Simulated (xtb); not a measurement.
# C3H11BiSi (BiH2(SiMe3)) at GFN2-xTB

Aim: a structure relaxation of C3H11BiSi (BiH2(SiMe3)). 

The calculation is run with xtb 6.7.1.

4 further runs of the same task are left out: 4 set aside as unsound or not needed.

## (1) The system as given

C3H11BiSi: 16 atoms, total charge 0, spin state singlet. SMILES: `[H][Bi]([H])[Si](C)(C)C`. All atoms were displaced at random from a relaxed shape. The run starts from this shape.

Bond lengths: Bi1–Si4 2.598 Å, Si4–C5 1.942 Å, Si4–C6 1.873 Å, Si4–C7 1.916 Å, Bi1–H2 1.849 Å, Bi1–H3 1.868 Å, C5–H8 1.195 Å, C5–H9 1.019 Å, C5–H10 1.001 Å, C6–H11 1.179 Å, C6–H12 1.057 Å, C6–H13 0.984 Å, C7–H14 1.029 Å, C7–H15 1.142 Å, C7–H16 1.141 Å. Some angles: Bi1–Si4–C5 109.2°, Bi1–Si4–C6 116.1°, Bi1–Si4–C7 112.9°, C5–Si4–C6 107.3°, C5–Si4–C7 108.1°, C6–Si4–C7 102.7°, H2–Bi1–Si4 88.2°, H3–Bi1–Si4 84.7°, Si4–C5–H8 104.9°, Si4–C5–H9 114.2°.

## (2) A structure relaxation at GFN2-xTB

coord reads:

```
$coord
      2.214872401629      3.710458348441      2.982139002749  bi
      4.923473547839      3.426149052992      0.794062917568  h
      0.617052271474      5.860059609726      0.681473035063  h
      0.005574692068      0.117181916988      0.468689873430  si
      1.731234794553     -3.054156465359      1.123914612621  c
     -3.428983642178     -0.386940321278      1.163939011941  c
      0.017064226905      0.688880761471     -3.106312906399  c
      0.660572664124     -4.573042735288     -0.160003110972  h
      1.618701603832     -3.650988667299      2.950939624432  h
      3.476812610393     -2.933100609815      0.407330466163  h
     -3.515174050723     -0.789848828310      3.354433946562  h
     -4.431445556770      1.318499711674      0.884694182505  h
     -4.312260530090     -1.801853859831      0.342153812125  h
     -0.918312410262      2.327311106044     -3.577005889520  h
      2.007380473145      0.859938770272     -3.925017852631  h
     -0.839246269208     -0.900000964114     -4.286068926002  h
$end
```

On the command line:

```bash
xtb coord -o normal --chrg 0 --gfn2 -P 1 > coord.out
```

The log of the run:

```text
* xtb version 6.7.1
[...]
          :  # basis functions                  37          :
[...]
          :  # electrons                        32          :
[...]
          :  Hamiltonian                  GFN2-xTB          :
[...]
          :  net charge                          0          :
          :  unpaired electrons                  0          :
[...]
   *** convergence criteria satisfied after 14 iterations ***
[...]
   *** GEOMETRY OPTIMIZATION CONVERGED AFTER 12 ITERATIONS ***
[...]
   *** convergence criteria satisfied after 3 iterations ***
[...]
         ::                     SUMMARY                     ::
         :::::::::::::::::::::::::::::::::::::::::::::::::::::
         :: total energy             -16.111957617806 Eh    ::
         :: gradient norm              0.000680904460 Eh/a0 ::
         :: HOMO-LUMO gap              5.141272041543 eV    ::
         ::.................................................::
         :: SCC energy               -16.309064543512 Eh    ::
         :: -> isotropic ES            0.022450688360 Eh    ::
         :: -> anisotropic ES          0.005127250156 Eh    ::
         :: -> anisotropic XC          0.007666457985 Eh    ::
         :: -> dispersion             -0.011925058033 Eh    ::
         :: repulsion energy           0.197106925705 Eh    ::
         :: add. restraining           0.000000000000 Eh    ::
         :: total charge              -0.000000000000 e     ::
         :::::::::::::::::::::::::::::::::::::::::::::::::::::
[...]
        16        2.0000           -0.3365246              -9.1573 (HOMO)
        17                         -0.1475863              -4.0160 (LUMO)
[...]
     #   Z          covCN         q      C6AA      α(0)
     1  83 bi       2.818     0.251   444.863    40.083
     2   1 h        0.941    -0.159     8.176     4.470
     3   1 h        0.940    -0.160     8.194     4.475
     4  14 si       3.554     0.421   100.958    19.349
     5   6 c        3.647    -0.210    25.062     7.193
     6   6 c        3.647    -0.211    25.069     7.195
     7   6 c        3.648    -0.207    24.984     7.181
     8   1 h        0.925     0.031     2.567     2.506
     9   1 h        0.925     0.023     2.685     2.563
    10   1 h        0.925     0.028     2.617     2.530
    11   1 h        0.925     0.023     2.692     2.566
    12   1 h        0.925     0.027     2.631     2.536
    13   1 h        0.925     0.031     2.579     2.511
    14   1 h        0.925     0.036     2.498     2.472
[...]
molecular dipole:
                 x           y           z       tot (Debye)
 q only:       -0.128      -0.217       0.548
   full:       -0.066      -0.119       0.856       2.202
molecular quadrupole (traceless):
[...]
          | TOTAL ENERGY              -16.111957617806 Eh   |
          | GRADIENT NORM               0.000680904460 Eh/α |
          | HOMO-LUMO GAP               5.141272041543 eV   |
           -------------------------------------------------
[...]
```

Standard error:

```text
normal termination of xtb
```

It took 0.3 s on 1 thread of Intel Xeon at 2.50GHz (Skylake/Cascade Lake), shared host.

Steps, from the record of the run:

| step | energy from the first frame kept (eV) |
| --- | --- |
| 0 | 0.0000 |
| 1 | -0.8609 |
| 2 | -0.8888 |
| 3 | -0.9889 |
| 4 | -0.8756 |
| 5 | -1.0079 |
| 6 | -1.0066 |
| 7 | -1.0098 |
| 8 | -1.0097 |
| 9 | -1.0101 |
| 10 | -1.0101 |
| 11 | -1.0102 |

After the run. Bond lengths: Bi1–Si4 2.621 Å, Si4–C5 1.917 Å, Si4–C6 1.917 Å, Si4–C7 1.911 Å, Bi1–H2 1.780 Å, Bi1–H3 1.782 Å, C5–H8 1.086 Å, C5–H9 1.087 Å, C5–H10 1.086 Å, C6–H11 1.087 Å, C6–H12 1.086 Å, C6–H13 1.086 Å, C7–H14 1.086 Å, C7–H15 1.086 Å, C7–H16 1.087 Å. Some angles: Bi1–Si4–C5 111.4°, Bi1–Si4–C6 111.5°, Bi1–Si4–C7 112.4°, C5–Si4–C6 106.6°, C5–Si4–C7 107.3°, C6–Si4–C7 107.4°, H2–Bi1–Si4 88.1°, H3–Bi1–Si4 88.2°, Si4–C5–H8 111.3°, Si4–C5–H9 111.8°.

## (3) Results

At GFN2-xTB:

| quantity | value |
| --- | --- |
| total energy at the end | -16.11196 Eh |
| dipole moment | 2.20 D |
| HOMO energy | -9.16 eV |
| LUMO energy | -4.02 eV |
| HOMO–LUMO gap | 5.14 eV |
| dispersion energy | -31.31 kJ/mol |
| mean polarisability (D4 model) | 112.5 bohr³ |

**Reading.** At the final geometry: Bond lengths: Bi1–Si4 2.621 Å, Si4–C5 1.917 Å, Si4–C6 1.917 Å, Si4–C7 1.911 Å, Bi1–H2 1.780 Å, Bi1–H3 1.782 Å, C5–H8 1.086 Å, C5–H9 1.087 Å, C5–H10 1.086 Å, C6–H11 1.087 Å, C6–H12 1.086 Å, C6–H13 1.086 Å, C7–H14 1.086 Å, C7–H15 1.086 Å, C7–H16 1.087 Å. Some angles: Bi1–Si4–C5 111.4°, Bi1–Si4–C6 111.5°, Bi1–Si4–C7 112.4°, C5–Si4–C6 106.6°, C5–Si4–C7 107.3°, C6–Si4–C7 107.4°, H2–Bi1–Si4 88.1°, H3–Bi1–Si4 88.2°, Si4–C5–H8 111.3°, Si4–C5–H9 111.8°. The optimisation took 12 steps and changed the energy by -1.010 eV.
